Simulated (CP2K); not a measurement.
**C2H3BZn (SMILES C#C[BH][ZnH]), step by step**

Aim: a geometry optimisation (GFN1-xTB), then vibrational wavenumbers, then a transition-state search of C2H3BZn. 

The results are computed with CP2K 2026.2.

5 further runs of the same task are left out: 1 that didn't finish, 4 set aside as unsound or not needed.

## (1) The molecule

The species is C2H3BZn (7 atoms), meant as a singlet with charge 0. As SMILES, `C#C[BH][ZnH]`. The shape comes from GFN2-xTB, which is rough for such elements, and wasn't checked as a minimum. The run starts from this shape.

Bond lengths: C1–C2 1.212 Å, C2–B3 1.489 Å, B3–Zn4 2.053 Å, C1–H5 1.052 Å, B3–H6 1.170 Å, Zn4–H7 1.580 Å. Angles: C1–C2–B3 177.9°, C2–B3–Zn4 107.8°, C2–C1–H5 179.5°, C2–B3–H6 116.7°, Zn4–B3–H6 135.4°, B3–Zn4–H7 161.0°.

## (2) A geometry optimisation at GFN1-xTB (run 1)

Contents of molecule.xyz:

```xyz
7

C     -1.899530     0.029420    -0.244170
C     -0.828060    -0.107930     0.306380
B      0.512540    -0.256490     0.937200
Zn     1.928520     0.181780    -0.483430
H     -2.832730     0.142050    -0.717440
H      0.532090    -0.577770     2.062170
H      2.587170     0.588930    -1.860710
```

Contents of molecule.inp:

```
&GLOBAL
 PROJECT molecule
 RUN_TYPE GEO_OPT
 PRINT_LEVEL LOW
&END GLOBAL

&MOTION
 &GEO_OPT
  OPTIMIZER BFGS
  MAX_ITER 100
  MAX_FORCE 1.0E-04
  RMS_FORCE 6.7E-05
 &END GEO_OPT
 &PRINT
  &TRAJECTORY
   &EACH
    GEO_OPT 1
   &END EACH
  &END TRAJECTORY
  &FORCES ON
   &EACH
    GEO_OPT 1
   &END EACH
  &END FORCES
  &RESTART OFF
  &END RESTART
  &RESTART_HISTORY OFF
  &END RESTART_HISTORY
 &END PRINT
&END MOTION

&FORCE_EVAL
 METHOD QS
 &DFT
  CHARGE 0
  MULTIPLICITY 1
  &QS
   METHOD XTB
   EPS_DEFAULT 1.0E-10
   &XTB
    GFN_TYPE TBLITE
    &TBLITE
     METHOD GFN1
    &END TBLITE
    CHECK_ATOMIC_CHARGES F
   &END XTB
  &END QS
  &POISSON
   PERIODIC NONE
   POISSON_SOLVER ANALYTIC
  &END POISSON
  # self-consistent field
  &SCF
   SCF_GUESS ATOMIC
   EPS_SCF 1.0E-07
   MAX_SCF 150
   ADDED_MOS 2
   &DIAGONALIZATION
    ALGORITHM STANDARD
   &END DIAGONALIZATION
   &MIXING
    METHOD DIRECT_P_MIXING
    ALPHA 0.4
   &END MIXING
  &END SCF
  &PRINT
   &MOMENTS
    PERIODIC F
    REFERENCE COM
    MAX_MOMENT 1
   &END MOMENTS
   &MULLIKEN OFF
   &END MULLIKEN
   &HIRSHFELD OFF
   &END HIRSHFELD
  &END PRINT
 &END DFT
 # atoms, cell and kinds
 &SUBSYS
  &CELL
   ABC [angstrom] 21.4 17.2 19.9
   PERIODIC NONE
  &END CELL
  &TOPOLOGY
   COORD_FILE_NAME molecule.xyz
   COORD_FILE_FORMAT XYZ
   &CENTER_COORDINATES
   &END CENTER_COORDINATES
  &END TOPOLOGY
 &END SUBSYS
&END FORCE_EVAL
```

Run with:

```bash
$ OMP_NUM_THREADS=1 cp2k.psmp molecule.inp > molecule.out
```

The log of the run:

```text
CP2K| version string:                                       CP2K version 2026.2
[...]
 GLOBAL| Method name                                                        CP2K
[...]
 GLOBAL| Run type                                                        GEO_OPT
[...]
                             - Atoms:                                          7
[...]
                             - Spherical basis functions:                     22
[...]
 Number of electrons:                                                         16
[...]
  *** SCF run converged in    11 steps ***
[...]
 ENERGY| Total FORCE_EVAL ( QS ) energy [hartree]             -7.936388304447902
[...]
 OPT| Step number                                                              0
[...]
 OPT| Total energy [hartree]                                       -7.9363883044
[...]
 OPT| Step number                                                             31
[...]
 OPT| Total energy [hartree]                                       -7.9398702847
[...]
 OPT| Step number                                                             32
[...]
 OPT| Total energy [hartree]                                       -7.9398704790
[...]
 ***                    GEOMETRY OPTIMIZATION COMPLETED                      ***
[...]
  *** SCF run converged in     1 steps ***
[...]
  Fermi energy:                                                -0.34793004243865
[...]
 TB_DIPOLE| Moment [Debye]         -0.41106390       0.08413751      -0.33106277
 TB_DIPOLE| Derivative [a.u.]       0.00000000       0.00000000       0.00000000
 ENERGY| Total FORCE_EVAL ( QS ) energy [hartree]             -7.939870479006662
[...]
```

It took 3.3 s on 1 thread of Intel Xeon Platinum 8259CL at 2.50GHz (Skylake/Cascade Lake), shared host; peak memory 0.19 GiB.

Step by step:

| step | energy from the first frame kept (eV) | largest force (eV/Å) |
| --- | --- | --- |
| 1 | 0.0000 | 0.3231 |
| 3 | -0.0096 | 0.0460 |
| 5 | -0.0100 | 0.0295 |
| 7 | -0.0108 | 0.0875 |
| 9 | -0.0137 | 0.2814 |
| 11 | -0.0199 | 0.1854 |
| 13 | -0.0248 | 0.2091 |
| 15 | -0.0299 | 0.4768 |
| 17 | -0.0409 | 0.1433 |
| 19 | -0.0457 | 0.0794 |
| 21 | -0.0463 | 0.2398 |
| 23 | -0.0507 | 0.1141 |
| 25 | -0.0536 | 0.0717 |
| 27 | -0.0548 | 0.0398 |
| 29 | -0.0550 | 0.0565 |
| 31 | -0.0551 | 0.0103 |
| 33 | -0.0551 | 0.0040 |

After the run. Bond lengths: C1–C2 1.213 Å, C2–B3 1.493 Å, B3–Zn4 2.115 Å, C1–H5 1.060 Å, B3–H6 1.216 Å, Zn4–H7 1.581 Å. Angles: C1–C2–B3 178.1°, C2–B3–Zn4 136.8°, C2–C1–H5 179.8°, C2–B3–H6 111.0°, Zn4–B3–H6 112.2°, B3–Zn4–H7 158.6°.

## (3) Vibrational wavenumbers at GFN1-xTB (run 2)

Contents of molecule.xyz:

```xyz
7

C      8.522366     8.534969     9.879885
C      9.721650     8.510461    10.060219
B     11.204358     8.493067    10.233604
Zn    12.902688     8.873177     9.032229
H      7.474165     8.555135     9.726058
H     11.505869     8.175407    11.368451
H     14.427926     9.018798     8.644110
```

Contents of qs.inp:

```
&GLOBAL
    PROJECT qs
    RUN_TYPE VIBRATIONAL_ANALYSIS
    PRINT_LEVEL LOW
&END

&FORCE_EVAL
    METHOD QS
    &DFT
        &QS
            METHOD XTB
            EPS_DEFAULT 1.0E-10
            &XTB
                GFN_TYPE TBLITE
                &TBLITE
                    METHOD GFN1
                &END
                CHECK_ATOMIC_CHARGES F
            &END
        &END
        &POISSON
            PERIODIC NONE
            POISSON_SOLVER ANALYTIC
        &END
        &SCF
            SCF_GUESS ATOMIC
            EPS_SCF 1.0E-08
            MAX_SCF 150
            ADDED_MOS 2
            &DIAGONALIZATION
                ALGORITHM STANDARD
            &END
            &MIXING
                METHOD DIRECT_P_MIXING
                ALPHA 0.4
            &END
        &END
        &PRINT
            &MOMENTS
                PERIODIC F
                REFERENCE COM
                MAX_MOMENT 1
            &END
            &MULLIKEN OFF
            &END
            &HIRSHFELD OFF
            &END
        &END
    &END
    &SUBSYS
        &CELL
            ABC 23 16.8 18.7
            PERIODIC NONE
        &END
        &TOPOLOGY
            COORD_FILE_NAME molecule.xyz
            COORD_FILE_FORMAT XYZ
            &CENTER_COORDINATES
            &END
        &END
    &END
&END

&VIBRATIONAL_ANALYSIS
    DX 0.02
    INTENSITIES T
    NPROC_REP 1
    &PRINT
        &PROGRAM_RUN_INFO ON
        &END
    &END
&END
```

Run with:

```bash
$ OMP_NUM_THREADS=1 cp2k.psmp -i qs.inp > qs.out 2>&1
```

The log of the run:

```text
CP2K| version string:                                       CP2K version 2026.2
[...]
 GLOBAL| Method name                                                        CP2K
[...]
 GLOBAL| Run type                                           VIBRATIONAL_ANALYSIS
[...]
                             - Atoms:                                          7
[...]
                             - Spherical basis functions:                     22
[...]
  Dipole moment [Debye]
    X=    0.00573641 Y=    0.00044561 Z=   -0.01040202     Total=     0.01188726
 VIB|
[...]
 VIB|Frequency (cm^-1)  9.2357842753E+01    1.0180349470E+02    2.4199757668E+02
 VIB|IR int (KM/Mole)   3.1277150483E+00    2.7117608921E+01    2.2437506278E+01
[...]
 VIB|Frequency (cm^-1)  9.3445761070E+02    1.0411976192E+03    1.4914707944E+03
 VIB|IR int (KM/Mole)   4.2839897541E+01    9.9063621176E+01    6.3617794046E+02
[...]
 VIB|Frequency (cm^-1)  2.1408672596E+03    2.3155590585E+03    3.3462660662E+03
 VIB|IR int (KM/Mole)   4.8647214777E+00    8.2087524544E+01    6.3942428138E-03
[...]
```

Run time: 2.7 s. Hardware: 1 thread of Intel Xeon Platinum 8259CL at 2.50GHz (Skylake/Cascade Lake), shared host; peak memory 0.2 GiB.

## (4) A saddle-point search at GFN1-xTB (run 3)

Contents of molecule.xyz:

```xyz
7

C      8.723890     8.612543     9.637479
C      9.875394     8.494295    10.123451
B     11.330698     8.403948    10.533575
Zn    12.818035     8.870590     9.029549
H      7.711356     8.704797     9.250007
H     11.470259     8.117271    11.701019
H     14.128837     9.319208     7.878988
```

Contents of job.inp:

```
&FORCE_EVAL
  METHOD QUICKSTEP
  &DFT
    &QS
      METHOD XTB
      EPS_DEFAULT 1.0E-10
      &XTB
        GFN_TYPE TBLITE
        &TBLITE
          METHOD GFN1
        &END TBLITE
        CHECK_ATOMIC_CHARGES F
      &END XTB
    &END QS
    &POISSON
      PERIODIC NONE
      POISSON_SOLVER ANALYTIC
    &END POISSON
    &SCF
      SCF_GUESS ATOMIC
      EPS_SCF 1.0E-08
      MAX_SCF 150
      ADDED_MOS 2
      &DIAGONALIZATION
        ALGORITHM STANDARD
      &END DIAGONALIZATION
      &MIXING
        METHOD DIRECT_P_MIXING
        ALPHA 0.4
      &END MIXING
    &END SCF
    &PRINT
      &MOMENTS
        PERIODIC F
        REFERENCE COM
        MAX_MOMENT 1
      &END MOMENTS
      &MULLIKEN OFF
      &END MULLIKEN
      &HIRSHFELD OFF
      &END HIRSHFELD
    &END PRINT
  &END DFT
  &SUBSYS
    &CELL
      ABC 22.4 17.2 19.8
      PERIODIC NONE
    &END CELL
    &TOPOLOGY
      COORD_FILE_NAME molecule.xyz
      COORD_FILE_FORMAT XYZ
      &CENTER_COORDINATES
      &END CENTER_COORDINATES
    &END TOPOLOGY
  &END SUBSYS
&END FORCE_EVAL

&MOTION
  &GEO_OPT
    TYPE TRANSITION_STATE
    OPTIMIZER CG
    MAX_ITER 60
    MAX_FORCE 6.0E-4
    RMS_FORCE 4.0E-4
    &CG
      &LINE_SEARCH
        TYPE 2PNT
        &2PNT
          MAX_ALLOWED_STEP 0.15
          LINMIN_GRAD_ONLY T
        &END 2PNT
      &END LINE_SEARCH
    &END CG
    &TRANSITION_STATE
      METHOD DIMER
      &DIMER
        DR [angstrom] 0.01
        INTERPOLATE_GRADIENT T
        ANGLE_TOLERANCE [deg] 5.0
        &ROT_OPT
          OPTIMIZER CG
          MAX_ITER 10
          &CG
            &LINE_SEARCH
              TYPE 2PNT
              &2PNT
                MAX_ALLOWED_STEP 0.15
              &END 2PNT
            &END LINE_SEARCH
          &END CG
        &END ROT_OPT
        &DIMER_VECTOR
            0.16794   0.06464  -0.20200
            0.12812  -0.01347   0.05269
            0.10528  -0.07427   0.24998
           -0.07054  -0.00216  -0.00223
            0.19766   0.12472  -0.39671
           -0.02968  -0.04845   0.27714
           -0.24924   0.25034  -0.63760
        &END DIMER_VECTOR
      &END DIMER
    &END TRANSITION_STATE
  &END GEO_OPT
  &PRINT
    &TRAJECTORY
      &EACH
        GEO_OPT 1
      &END EACH
    &END TRAJECTORY
    &FORCES ON
      &EACH
        GEO_OPT 1
      &END EACH
    &END FORCES
    &RESTART OFF
    &END RESTART
    &RESTART_HISTORY OFF
    &END RESTART_HISTORY
  &END PRINT
&END MOTION

&GLOBAL
  PROJECT job
  RUN_TYPE GEO_OPT
  PRINT_LEVEL LOW
&END GLOBAL
```

Run with:

```bash
$ OMP_NUM_THREADS=1 cp2k.psmp job.inp > job.out
```

The log of the run:

```text
CP2K| version string:                                       CP2K version 2026.2
 CP2K| Input file name                                                   job.inp

[... 160 lines left out ...]
  Repulsive potential energy:                                   0.12876439561501
[... 640 lines left out ...]
  Electrostatic energy:                                         0.00547078544193
[... 628 lines left out ...]
  Step     Update method      Time    Convergence         Total energy    Change
[... 673 lines left out ...]
  Core Hamiltonian energy:                                     -7.96286764683297
[... 656 lines left out ...]
 write_final_structure: Done!
[... 21 lines left out ...]
 -------------------------------------------------------------------------------
```

Run time: 12 s. Hardware: 1 thread of Intel Xeon Platinum 8259CL at 2.50GHz (Skylake/Cascade Lake), shared host; peak memory 0.19 GiB.

The run stopped without converging.

## (5) Outcome

| quantity | value |
| --- | --- |
| run 1, GFN1-xTB: total energy at the end | -7.93987 Eh |
| run 1, GFN1-xTB: dipole moment (from atomic charges alone) | 0.53 D |
| run 2, GFN1-xTB: lowest harmonic wavenumber | 92 cm⁻¹ |
| run 2, GFN1-xTB: highest harmonic wavenumber | 3346 cm⁻¹ |
| run 2, GFN1-xTB: zero-point energy | 86.9 kJ/mol |
| run 3, GFN1-xTB | no result (not converged) |

In words: The dipole (run 1, GFN1-xTB) comes from point charges on the atoms alone, without atomic dipoles, so it is partial. The optimisation (run 1, GFN1-xTB) took 32 steps and changed the energy by -0.095 eV. All 15 modes (run 2, GFN1-xTB) are real, so the shape is a minimum at this level. 1 of the 3 runs did not end normally.
